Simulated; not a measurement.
**One shape, several levels: doublet [C7H8]+**

Aim: a comparison of 6 runs (UHF/3-21G, UHF/6-31G*, U-revPBE/6-31G*, UB3LYP/6-31G*, UBLYP/6-31G*, UCCSD/6-31G*) of doublet [C7H8]+. 

The calculation is run with an electronic-structure code.

23 further runs of the same task are left out: 23 set aside as unsound or not needed. Runs told in other sessions of the task aren't counted.

### 1 Starting point

The species is [C7H8]+ (15 atoms), meant as a doublet with charge +1. As SMILES of the parent species, `C1=CC=CCC=C1`. The coordinates come from a PBE0-D4/def2-TZVP relaxation. That shape belongs to the parent species and isn't relaxed for this state.

Bond lengths: C1–C2 1.357 Å, C2–C3 1.436 Å, C3–C4 1.343 Å, C4–C5 1.495 Å, C5–C6 1.495 Å, C1–C7 1.436 Å, C6–C7 1.343 Å, C1–H8 1.086 Å, C2–H9 1.086 Å, C3–H10 1.087 Å, C4–H11 1.086 Å, C5–H12 1.090 Å, C5–H13 1.097 Å, C6–H14 1.086 Å, C7–H15 1.087 Å. Some angles: C1–C2–C3 125.5°, C2–C1–C7 125.5°, C2–C3–C4 124.9°, C3–C4–C5 121.3°, C4–C5–C6 106.8°, C5–C6–C7 121.3°, C1–C7–C6 124.9°, C1–C2–H9 117.2°, C3–C2–H9 116.7°, C2–C1–H8 117.2°.

### 2 A single-point energy at UHF/3-21G (run 1)

Contents of input.yaml:

```yaml
crystal:
  periodic: [false, false, false]
  atoms:
    - symbol: C
      position_ang: [-0.835120, -0.078770, 1.392580]
    - symbol: C
      position_ang: [0.472550, -0.428390, 1.495360]
    - symbol: C
      position_ang: [1.333660, -0.768530, 0.397280]
    - symbol: C
      position_ang: [1.245670, -0.249970, -0.838600]
    - symbol: C
      position_ang: [0.327950, 0.892080, -1.137990]
    - symbol: C
      position_ang: [-1.067850, 0.368570, -1.020440]
    - symbol: C
      position_ang: [-1.580730, 0.010660, 0.168220]
    - symbol: H
      position_ang: [-1.400940, 0.004360, 2.316380]
    - symbol: H
      position_ang: [0.863310, -0.601020, 2.494350]
    - symbol: H
      position_ang: [2.093760, -1.520590, 0.591580]
    - symbol: H
      position_ang: [1.859820, -0.655060, -1.636960]
    - symbol: H
      position_ang: [0.516290, 1.305270, -2.128780]
    - symbol: H
      position_ang: [0.482450, 1.687460, -0.398080]
    - symbol: H
      position_ang: [-1.678030, 0.290820, -1.915020]
    - symbol: H
      position_ang: [-2.632790, -0.256880, 0.220090]
basis:
  gaussian:
    orbitals: 3-21G.json
total_charge: 1
magnetization:
  spin_polarized: true
  initial_magnetization: 1
hamiltonian:
  xc: hf
accuracy: high
output: {orbitals: {seedname: orbitals}}
```

The basis set 3-21G is read from a file made from the Basis Set Exchange's data (not shown).

Launch:

```
$ dft run input.yaml --threads 1 --pin off --max-ram 3480MiB --events-out events.jsonl --progress --plain --runs-dir runs
```

Standard output:

```text
Warning: RAYON_NUM_THREADS=1 ignored (pool sized by the plan → 1); use --threads N
Functional definition: HF
  name "HF"
  exchange = exact_x
  correlation = 0
2025 factors; integrals over basis functions are off by at most 1.1e-8 eV
mean field evaluation 1: about -7286.3854 eV, gradient 2.3e1 eV
mean field evaluation 2: about -7287.0550 eV, gradient 2.2e1 eV
mean field evaluation 4: about -7290.1853 eV, gradient 2.5e0 eV
mean field evaluation 8: about -7290.4187 eV, gradient 2.9e-1 eV
mean field evaluation 16: about -7290.4214 eV, gradient 6.3e-6 eV
mean field evaluation 32: about -7290.3884 eV, gradient 3.3e-1 eV
mean field evaluation 64: about -7290.1592 eV, gradient 1.1e0 eV
mean field -7290.42144632 eV, -267.9180465271 hartree, gradient 3.0e-8 eV, S^2 0.994752; 0 other end points of the search recorded, 0 dependent functions left out
reference -7290.42144632 eV, -267.9180465271 hartree; 25, 24 occupied and 54, 55 virtual orbitals, 2025 factors
Total energy: -7290.42144632 eV, -267.9180465271 hartree
```

Wall time 9.9 s (1 thread of Arm Neoverse N1, shared host); peak memory 0.34 GiB.

### 3 The energy at UHF/6-31G(d) (spherical functions) (run 2)

Contents of in.yaml:

```yaml
crystal:
  periodic: [false, false, false]
  atoms:
    - {symbol: C, position_ang: [-0.835120, -0.078770, 1.392580]}
    - {symbol: C, position_ang: [0.472550, -0.428390, 1.495360]}
    - {symbol: C, position_ang: [1.333660, -0.768530, 0.397280]}
    - {symbol: C, position_ang: [1.245670, -0.249970, -0.838600]}
    - {symbol: C, position_ang: [0.327950, 0.892080, -1.137990]}
    - {symbol: C, position_ang: [-1.067850, 0.368570, -1.020440]}
    - {symbol: C, position_ang: [-1.580730, 0.010660, 0.168220]}
    - {symbol: H, position_ang: [-1.400940, 0.004360, 2.316380]}
    - {symbol: H, position_ang: [0.863310, -0.601020, 2.494350]}
    - {symbol: H, position_ang: [2.093760, -1.520590, 0.591580]}
    - {symbol: H, position_ang: [1.859820, -0.655060, -1.636960]}
    - {symbol: H, position_ang: [0.516290, 1.305270, -2.128780]}
    - {symbol: H, position_ang: [0.482450, 1.687460, -0.398080]}
    - {symbol: H, position_ang: [-1.678030, 0.290820, -1.915020]}
    - {symbol: H, position_ang: [-2.632790, -0.256880, 0.220090]}
basis:
  gaussian:
    orbitals: 6-31G_st_-spherical.json
total_charge: 1
magnetization:
  spin_polarized: true
  initial_magnetization: 1
hamiltonian:
  xc: hf
accuracy: high
output: {orbitals: {seedname: orbitals}}
```

The basis set 6-31G* is read from a file made from the Basis Set Exchange's data (not shown).

Launch:

```
$ dft run in.yaml --threads 1 --pin off --max-ram 3480MiB --events-out events.jsonl --progress --plain --runs-dir runs
```

Standard output:

```text
Warning: RAYON_NUM_THREADS=1 ignored (pool sized by the plan → 1); use --threads N
Functional definition: HF
  name "HF"
  exchange = exact_x
  correlation = 0
2920 factors; integrals over basis functions are off by at most 3.1e-9 eV
mean field evaluation 1: about -7326.9180 eV, gradient 2.6e1 eV
mean field evaluation 2: about -7326.9202 eV, gradient 2.6e1 eV
mean field evaluation 4: about -7331.1451 eV, gradient 3.1e0 eV
mean field evaluation 8: about -7331.4235 eV, gradient 3.1e-1 eV
mean field evaluation 16: about -7331.4289 eV, gradient 1.3e-7 eV
mean field evaluation 32: about -7330.4193 eV, gradient 3.8e0 eV
mean field evaluation 64: about -7331.2771 eV, gradient 1.4e0 eV
mean field -7331.42894944 eV, -269.4250444709 hartree, gradient 2.1e-8 eV, S^2 1.018442; 1 other end points of the search recorded, 0 dependent functions left out
reference -7331.42894944 eV, -269.4250444709 hartree; 25, 24 occupied and 89, 90 virtual orbitals, 2920 factors
Total energy: -7331.42894944 eV, -269.4250444709 hartree
```

Run time: 34 s. Hardware: 1 thread of Arm Neoverse N1, shared host; peak memory 0.55 GiB.

Runs 3 to 5 aren't shown in full; the table further down has their settings and results.

### 4 A single-point energy at UCCSD/6-31G(d) (spherical functions) (run 6)

Contents of job.yaml:

```yaml
crystal:
  periodic: [false, false, false]
  atoms:
    - {symbol: C, position_ang: [-0.835120, -0.078770, 1.392580]}
    - {symbol: C, position_ang: [0.472550, -0.428390, 1.495360]}
    - {symbol: C, position_ang: [1.333660, -0.768530, 0.397280]}
    - {symbol: C, position_ang: [1.245670, -0.249970, -0.838600]}
    - {symbol: C, position_ang: [0.327950, 0.892080, -1.137990]}
    - {symbol: C, position_ang: [-1.067850, 0.368570, -1.020440]}
    - {symbol: C, position_ang: [-1.580730, 0.010660, 0.168220]}
    - {symbol: H, position_ang: [-1.400940, 0.004360, 2.316380]}
    - {symbol: H, position_ang: [0.863310, -0.601020, 2.494350]}
    - {symbol: H, position_ang: [2.093760, -1.520590, 0.591580]}
    - {symbol: H, position_ang: [1.859820, -0.655060, -1.636960]}
    - {symbol: H, position_ang: [0.516290, 1.305270, -2.128780]}
    - {symbol: H, position_ang: [0.482450, 1.687460, -0.398080]}
    - {symbol: H, position_ang: [-1.678030, 0.290820, -1.915020]}
    - {symbol: H, position_ang: [-2.632790, -0.256880, 0.220090]}
basis:
  gaussian: {orbitals: 6-31G_st_-spherical.json}
total_charge: 1
magnetization: {spin_polarized: true, initial_magnetization: 1}
correlation: {method: ccsd, frozen_orbitals: {C: 1, H: 0}}
accuracy: high
scf: {omitted_lower_state_checks: [cluster_reference, increment]}
```

The basis set 6-31G* is read from a file made from the Basis Set Exchange's data (not shown).

Launch:

```
$ dft run job.yaml --threads 1 --pin off --max-ram 3480MiB --events-out events.jsonl --progress --plain --runs-dir runs
```

Standard output (excerpt; [...] marks lines left out):

```text
Warning: RAYON_NUM_THREADS=1 ignored (pool sized by the plan → 1); use --threads N
Functional definition: HF
  name "HF"
[...]
2920 factors; integrals over basis functions are off by at most 3.1e-9 eV
[...]
mean field -7331.42894944 eV, -269.4250444709 hartree, gradient 2.1e-8 eV, S^2 1.018442; 2 other end points of the search recorded, 0 dependent functions left out
7 core orbitals not correlated: weight in the atoms' cores, before any rotation towards them, 1.000 or more for the frozen orbitals, at most 0.000 for the correlated occupied ones
reference -7331.42894944 eV, -269.4250444709 hartree; 18, 17 occupied and 89, 90 virtual orbitals, 2920 factors
second order -22.36589514 eV of doubles, -0.00000000 eV of singles
cycle   1  -23.31716130 eV  change   -9.5e-1 eV  update   1.4e-1
[...]
cycle  28  -24.36626577 eV  change   -4.2e-9 eV  update   2.3e-9
Total energy: -7355.79521521 eV, -270.3204882220 hartree
Checks for a lower state left out: cluster_reference, increment
```

Wall time 8.5 min (1 thread of Arm Neoverse N1, shared host); peak memory 2.8 GiB.

### 5 All runs side by side

```tsv
run	level	frozen core orbitals	energy (Eh)	HOMO energy (eV)	LUMO energy (eV)	⟨S²⟩	wall time
1	UHF/3-21G	–	-267.918047	-15.18	-6.18	0.995	9.9 s
2	UHF/6-31G* (spherical functions)	–	-269.425044	-14.98	-5.87	1.018	34 s
3	U-revPBE/6-31G* (spherical functions)	–	-271.133580	-11.45	-10.72	0.758	50 s
4	UB3LYP/6-31G* (spherical functions)	–	-271.209623	-12.30	-10.14	0.767	54 s
5	UBLYP/6-31G* (spherical functions)	–	-271.072902	-11.25	-10.60	0.756	50 s
6	UCCSD/6-31G* (spherical functions)	7	-270.320488	–	–	1.018	8.5 min
```

### 6 Summary of results

```
                                          quantity          value
                               run 6: total energy  -270.32049 Eh
run 6: correlation energy (7 core orbitals frozen)     -895.4 mEh
          run 6: ⟨S²⟩ of the reference determinant          1.018
                              run 6: T1 diagnostic          0.031
```

Totals of different functionals can't be ranked against each other. Spin contamination of the reference: run 2 ⟨S²⟩ = 1.02, run 6 ⟨S²⟩ = 1.02, run 1 ⟨S²⟩ = 0.99. All runs together took 12 min, the longest 8.5 min.
